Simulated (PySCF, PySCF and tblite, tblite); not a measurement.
**C7H8FNO: conformers and averaged spectra**

Aim: find the conformers of C7H8FNO (`CC1=C(C#N)CO[C@@H]1CF`), weigh them, and average their properties.

Computed with tblite 0.8.0 (tight binding) and PySCF 2.14.0 (DFT, with response routines of our own); each step states its level. Atoms count from 0 throughout.

### 1 The molecule as given

18 atoms, charge 0, multiplicity 1; geometry from: MMFF94s geometry.

Bonds of the start (Å): C0–C1 1.49, C0–H10 1.09, C0–H11 1.11, C0–H12 1.10, C1–C2 1.32, C1–C7 1.51, C2–C3 1.43, C2–C5 1.47, C3–N4 1.16, C5–H13 1.09, C5–H14 1.09, C5–O6 1.44, C7–C8 1.53, C7–H15 1.10, C8–F9 1.36, C8–H16 1.09, C8–H17 1.09, O6–C7 1.45.

### 2 GFN2-xTB relaxation, conformer 1

What the job is given:

```
{"job": {"xc": "GFN2-xTB", "basis": "xTB", "kind": "relax"}, "charge": 0, "multiplicity": 1}
C     -0.967000    -1.588200     0.476900
C     -0.427500    -0.223900     0.200600
C     -1.042100     0.868700    -0.209100
C     -2.424100     1.001600    -0.538700
N     -3.548100     1.103600    -0.786400
C     -0.106600     2.003500    -0.301300
O      1.193400     1.456500     0.005800
C      1.028200     0.090500     0.455100
C      2.013400    -0.808500    -0.299400
F      2.021700    -2.047300     0.261500
H     -0.542500    -2.321500    -0.207900
H     -2.065900    -1.624200     0.355100
H     -0.755300    -1.889000     1.514700
H     -0.324000     2.788600     0.426700
H     -0.062300     2.447400    -1.299900
H      1.231800     0.050100     1.537800
H      1.747200    -0.900400    -1.356000
H      3.020900    -0.401300    -0.247400
```

Launch:

```console
$ OMP_NUM_THREADS=1 python ens_run.py task.json out
```

The driver reads the study from task.json and runs its stages one after another.

The program printed:

```text
step      E/eV     max force
  0    -836.27559    1.850
  1    -836.32618    2.188
  2    -836.32961    2.554
  3    -836.35851    0.789
  4    -836.36493    0.260
  5    -836.36757    0.117
  6    -836.37178    0.135
  7    -836.37244    0.091
  8    -836.37312    0.064
  9    -836.37353    0.051
 10    -836.37389    0.046
 11    -836.37410    0.036
 12    -836.37410    0.036
 13    -836.37419    0.028
 14    -836.37429    0.188
 15    -836.37446    0.102
 16    -836.37456    0.041
 17    -836.37471    0.029
 18    -836.37512    0.127
 19    -836.37557    0.151
 20    -836.37605    0.101
 21    -836.37655    0.062
 22    -836.37724    0.114
 23    -836.37819    0.186
 24    -836.37926    0.179
 25    -836.38019    0.091
 26    -836.38090    0.069
 27    -836.38152    0.107
 28    -836.38218    0.119
 29    -836.38278    0.075
 30    -836.38329    0.059
 31    -836.38376    0.088
 32    -836.38423    0.098
 33    -836.38463    0.069
 34    -836.38493    0.042
 35    -836.38515    0.044
 36    -836.38534    0.057
 37    -836.38551    0.053
 38    -836.38568    0.033
 39    -836.38590    0.053
 40    -836.38609    0.071
 41    -836.38637    0.062
 42    -836.38666    0.048
 43    -836.38691    0.040
 44    -836.38709    0.049
 45    -836.38725    0.050
 46    -836.38747    0.044
 47    -836.38776    0.050
 48    -836.38809    0.049
 49    -836.38839    0.046
 50    -836.38865    0.047
 51    -836.38893    0.046
 52    -836.38927    0.049
 53    -836.38968    0.065
 54    -836.39009    0.055
 55    -836.39043    0.040
 56    -836.39065    0.059
 57    -836.39085    0.043
 58    -836.39099    0.025
 59    -836.39109    0.025
 60    -836.39122    0.039
 61    -836.39138    0.053
 62    -836.39156    0.049
 63    -836.39176    0.032
 64    -836.39198    0.036
 65    -836.39221    0.046
 66    -836.39238    0.044
 67    -836.39250    0.023
 68    -836.39258    0.019
 69    -836.39269    0.036
 70    -836.39283    0.051
 71    -836.39297    0.041
 72    -836.39308    0.023
 73    -836.39317    0.026
 74    -836.39326    0.038
 75    -836.39334    0.032
 76    -836.39339    0.019
 77    -836.39343    0.025
 78    -836.39347    0.020
 79    -836.39352    0.099
 80    -836.39357    0.020
 81    -836.39360    0.010
 82    -836.39362    0.011
 83    -836.39363    0.010
 84    -836.39365    0.008
 85    -836.39365    0.008
 86    -836.39366    0.005
 87    -836.39366    0.006
 88    -836.39367    0.005
 89    -836.39367    0.004
 90    -836.39368    0.004
 91    -836.39368    0.004
```

Relaxing gained 0.118 eV and moved the atoms by 0.21 Å on average (rms).

GFN2-xTB relaxation, conformer 2:

What the job is given:

```
{"job": {"xc": "GFN2-xTB", "basis": "xTB", "kind": "relax"}, "charge": 0, "multiplicity": 1}
C      0.298200    -1.976100    -0.060200
C      0.311900    -0.484000    -0.158000
C      1.242400     0.370400     0.306600
C      2.424900     0.066100     0.984100
N      3.407300    -0.196900     1.561300
C      0.820400     1.761400    -0.018700
O     -0.299800     1.634600    -0.910000
C     -0.783300     0.276700    -0.806100
C     -2.112300     0.252000    -0.048300
F     -1.914900     0.573600     1.264600
H      1.181300    -2.377600     0.423400
H      0.224900    -2.414100    -1.059000
H     -0.584100    -2.305100     0.527100
H      1.611900     2.321900    -0.538800
H      0.506200     2.322500     0.877000
H     -0.949300    -0.077400    -1.823900
H     -2.811200     0.998100    -0.454100
H     -2.583400    -0.739900    -0.078900
```

The program printed:

```text
step      E/eV     max force
  0    -836.23961    2.618
  1    -836.11250    8.700
  2    -836.31983    0.663
  3    -836.32543    0.261
  4    -836.32840    0.205
  5    -836.33183    0.306
  6    -836.33389    0.155
  7    -836.33492    0.098
  8    -836.33565    0.109
  9    -836.33614    0.080
 10    -836.33648    0.043
 11    -836.33674    0.045
 12    -836.33696    0.068
 13    -836.33720    0.057
 14    -836.33745    0.038
 15    -836.33745    0.038
 16    -836.33758    0.048
 17    -836.33766    0.164
 18    -836.33784    0.042
 19    -836.33793    0.047
 20    -836.33809    0.050
 21    -836.33826    0.036
 22    -836.33838    0.033
 23    -836.33863    0.053
 24    -836.33893    0.062
 25    -836.33924    0.049
 26    -836.33951    0.045
 27    -836.33977    0.042
 28    -836.34011    0.071
 29    -836.34051    0.074
 30    -836.34085    0.042
 31    -836.34108    0.031
 32    -836.34121    0.026
 33    -836.34129    0.029
 34    -836.34136    0.019
 35    -836.34143    0.018
 36    -836.34151    0.030
 37    -836.34163    0.035
 38    -836.34177    0.030
 39    -836.34191    0.028
 40    -836.34202    0.021
 41    -836.34210    0.024
 42    -836.34216    0.024
 43    -836.34220    0.016
 44    -836.34224    0.015
 45    -836.34228    0.017
 46    -836.34233    0.024
 47    -836.34240    0.024
 48    -836.34247    0.021
 49    -836.34253    0.021
 50    -836.34259    0.023
 51    -836.34266    0.023
 52    -836.34273    0.021
 53    -836.34279    0.018
 54    -836.34283    0.013
 55    -836.34285    0.011
 56    -836.34287    0.009
 57    -836.34288    0.008
 58    -836.34289    0.008
 59    -836.34290    0.008
 60    -836.34291    0.007
 61    -836.34292    0.008
 62    -836.34293    0.009
 63    -836.34293    0.009
 64    -836.34294    0.009
 65    -836.34296    0.008
 66    -836.34297    0.009
 67    -836.34299    0.011
 68    -836.34301    0.013
 69    -836.34303    0.013
 70    -836.34305    0.009
 71    -836.34307    0.011
 72    -836.34308    0.010
 73    -836.34310    0.010
 74    -836.34312    0.011
 75    -836.34314    0.010
 76    -836.34315    0.010
 77    -836.34317    0.011
 78    -836.34320    0.014
 79    -836.34323    0.013
 80    -836.34324    0.011
 81    -836.34325    0.033
 82    -836.34326    0.015
 83    -836.34326    0.008
 84    -836.34327    0.006
 85    -836.34328    0.007
 86    -836.34329    0.006
 87    -836.34329    0.007
 88    -836.34330    0.008
 89    -836.34330    0.006
 90    -836.34330    0.005
 91    -836.34331    0.004
 92    -836.34331    0.003
```

The energy fell by 0.104 eV, and the atoms moved 0.09 Å (root mean square).

### 3 GFN2-xTB relaxation, conformer 3

What the job is given:

```
{"job": {"xc": "GFN2-xTB", "basis": "xTB", "kind": "relax"}, "charge": 0, "multiplicity": 1}
C     -0.784700     1.241000    -1.307900
C     -0.372100     0.137700    -0.420000
C     -1.113300    -0.719800     0.296300
C     -2.535000    -0.724100     0.356300
N     -3.693000    -0.746400     0.437800
C     -0.275700    -1.693600     1.003800
O      1.082000    -1.380400     0.623000
C      1.085300    -0.204800    -0.219400
C      1.918700     0.886000     0.438300
F      3.233100     0.614800     0.255300
H     -0.464300     2.206500    -0.913100
H     -1.884300     1.286600    -1.419700
H     -0.367200     1.112300    -2.294300
H     -0.479600    -2.725800     0.709500
H     -0.359300    -1.590600     2.095500
H      1.530600    -0.502300    -1.164000
H      1.731800     1.873700    -0.005200
H      1.738500     0.935600     1.516300
```

The program printed:

```text
step      E/eV     max force
  0    -836.19843    1.821
  1    -836.22849    4.258
  2    -836.25520    2.116
  3    -836.28928    0.371
  4    -836.29188    0.134
  5    -836.29452    0.226
  6    -836.29663    0.210
  7    -836.29755    0.080
  8    -836.29821    0.083
  9    -836.29878    0.101
 10    -836.29925    0.086
 11    -836.29962    0.048
 12    -836.29996    0.067
 13    -836.30031    0.078
 14    -836.30069    0.054
 15    -836.30105    0.045
 16    -836.30131    0.038
 17    -836.30131    0.038
 18    -836.30139    0.058
 19    -836.30151    0.069
 20    -836.30159    0.020
 21    -836.30163    0.031
 22    -836.30173    0.046
 23    -836.30182    0.029
 24    -836.30191    0.025
 25    -836.30202    0.036
 26    -836.30214    0.043
 27    -836.30226    0.034
 28    -836.30237    0.029
 29    -836.30248    0.031
 30    -836.30258    0.039
 31    -836.30268    0.030
 32    -836.30279    0.026
 33    -836.30290    0.024
 34    -836.30298    0.028
 35    -836.30303    0.020
 36    -836.30308    0.017
 37    -836.30314    0.020
 38    -836.30322    0.030
 39    -836.30329    0.022
 40    -836.30334    0.015
 41    -836.30339    0.018
 42    -836.30345    0.027
 43    -836.30352    0.027
 44    -836.30358    0.020
 45    -836.30364    0.017
 46    -836.30372    0.035
 47    -836.30384    0.050
 48    -836.30401    0.047
 49    -836.30417    0.037
 50    -836.30431    0.030
 51    -836.30444    0.054
 52    -836.30459    0.061
 53    -836.30474    0.040
 54    -836.30485    0.023
 55    -836.30493    0.027
 56    -836.30500    0.039
 57    -836.30505    0.029
 58    -836.30508    0.010
 59    -836.30510    0.008
 60    -836.30511    0.015
 61    -836.30513    0.015
 62    -836.30513    0.008
 63    -836.30514    0.005
 64    -836.30514    0.007
 65    -836.30515    0.009
 66    -836.30515    0.006
 67    -836.30516    0.004
```

Gain 0.107 eV; displacement 0.08 Å root mean square.

### 4 Shieldings, conformer 1: CAM-B3LYP/pcSseg-1

What the job is given:

```
{"job": {"xc": "CAM-B3LYP", "basis": "pcSseg-1", "kind": "nmr", "pop": true}, "charge": 0, "multiplicity": 1}
C     -1.013273    -1.595303     0.581782
C     -0.438718    -0.259697     0.307858
C     -1.029750     0.831989    -0.195805
C     -2.363960     0.966380    -0.603018
N     -3.455109     1.073121    -0.940704
C     -0.036075     1.960700    -0.280346
O      1.134417     1.461352     0.348204
C      1.012034     0.065600     0.555668
C      1.944652    -0.688088    -0.413560
F      2.042726    -2.005815    -0.055248
H     -0.455911    -2.362374     0.045126
H     -2.058734    -1.632306     0.286075
H     -0.931793    -1.822637     1.644819
H     -0.369252     2.856352     0.255845
H      0.172696     2.236762    -1.324699
H      1.325960    -0.170212     1.581909
H      1.564029    -0.655082    -1.439624
H      2.947301    -0.254426    -0.365939
```

The program printed:

```text
coarse grid: 15800 points
cycle   1  E = -500.8213478940  dE =  1.866e+00  |g| = 8.605e-01  |ddm| = 4.099e+00
cycle   2  E = -500.6757254260  dE =  1.456e-01  |g| = 1.262e+00  |ddm| = 1.861e+00
cycle   3  E = -500.9619749777  dE = -2.862e-01  |g| = 1.567e-01  |ddm| = 1.155e+00
cycle   4  E = -500.9654281124  dE = -3.453e-03  |g| = 9.338e-02  |ddm| = 1.635e-01
cycle   5  E = -500.9670970974  dE = -1.669e-03  |g| = 1.131e-02  |ddm| = 8.302e-02
cycle   6  E = -500.9671226768  dE = -2.558e-05  |g| = 4.698e-03  |ddm| = 1.495e-02
cycle   7  E = -500.9671276984  dE = -5.022e-06  |g| = 1.157e-03  |ddm| = 4.993e-03
final grid: 155240 points
cycle   8  E = -501.0643350352  dE = -3.820e-05  |g| = 5.759e-03  |ddm| = 2.121e-02
cycle   9  E = -501.0643327317  dE =  2.303e-06  |g| = 7.030e-03  |ddm| = 8.765e-03
cycle  10  E = -501.0643414804  dE = -8.749e-06  |g| = 6.300e-04  |ddm| = 4.930e-03
cycle  11  E = -501.0643415497  dE = -6.927e-08  |g| = 2.773e-04  |ddm| = 6.213e-04
cycle  12  E = -501.0643415602  dE = -1.056e-08  |g| = 1.556e-04  |ddm| = 3.523e-04
cycle  13  E = -501.0643415653  dE = -5.032e-09  |g| = 2.611e-05  |ddm| = 1.226e-04
cycle  14  E = -501.0643415654  dE = -1.457e-10  |g| = 1.032e-05  |ddm| = 3.452e-05
converged SCF energy = -501.0643415654

GIAO shielding tensors (ppm)
atom      isotropic    diamagn.    paramagn.     s11        s22        s33       span
  0 C      169.619     245.361     -75.742    152.286    173.408    183.164     30.877
  1 C       10.182     262.866    -252.684   -114.514      9.993    135.068    249.582
  2 C       70.293     262.083    -191.790    -26.834    107.492    130.221    157.055
  3 C       66.849     258.841    -191.992    -50.270    -48.165    298.983    349.253
  4 N      -64.795     343.284    -408.080   -231.572   -186.213    223.399    454.971
  5 C      103.325     241.248    -137.922     62.296     94.447    153.233     90.937
  6 O      293.958     398.881    -104.923    207.227    300.845    373.802    166.575
  7 C       91.906     246.616    -154.710     57.569     84.454    133.693     76.124
  8 C       93.831     243.829    -149.998     61.057     74.626    145.809     84.752
  9 F      432.305     473.507     -41.202    390.790    430.707    475.420     84.630
 10 H       29.505      29.104       0.400     24.287     29.096     35.131     10.844
 11 H       29.078      29.499      -0.421     24.275     28.947     34.013      9.738
 12 H       29.841      28.298       1.543     25.876     27.293     36.355     10.478
 13 H       26.868      27.399      -0.531     22.657     26.097     31.850      9.193
 14 H       26.951      28.333      -1.383     22.971     26.146     31.735      8.763
 15 H       26.793      30.707      -3.915     23.638     26.965     29.775      6.137
 16 H       27.344      30.385      -3.041     23.861     28.298     29.874      6.013
 17 H       26.862      28.453      -1.591     22.523     28.388     29.675      7.152
```

Wall time 45 s (1 thread of INTEL XEON PLATINUM 8581C at 2.30GHz, shared host); peak memory 1.1 GiB.

In short: HOMO -8.82 eV, LUMO -0.33 eV; dipole 2.58 D.

[end of part 1 of 2]

Hardware for the timed runs behind this: one thread of Intel Xeon Platinum 8581C. The machines were shared with other jobs.
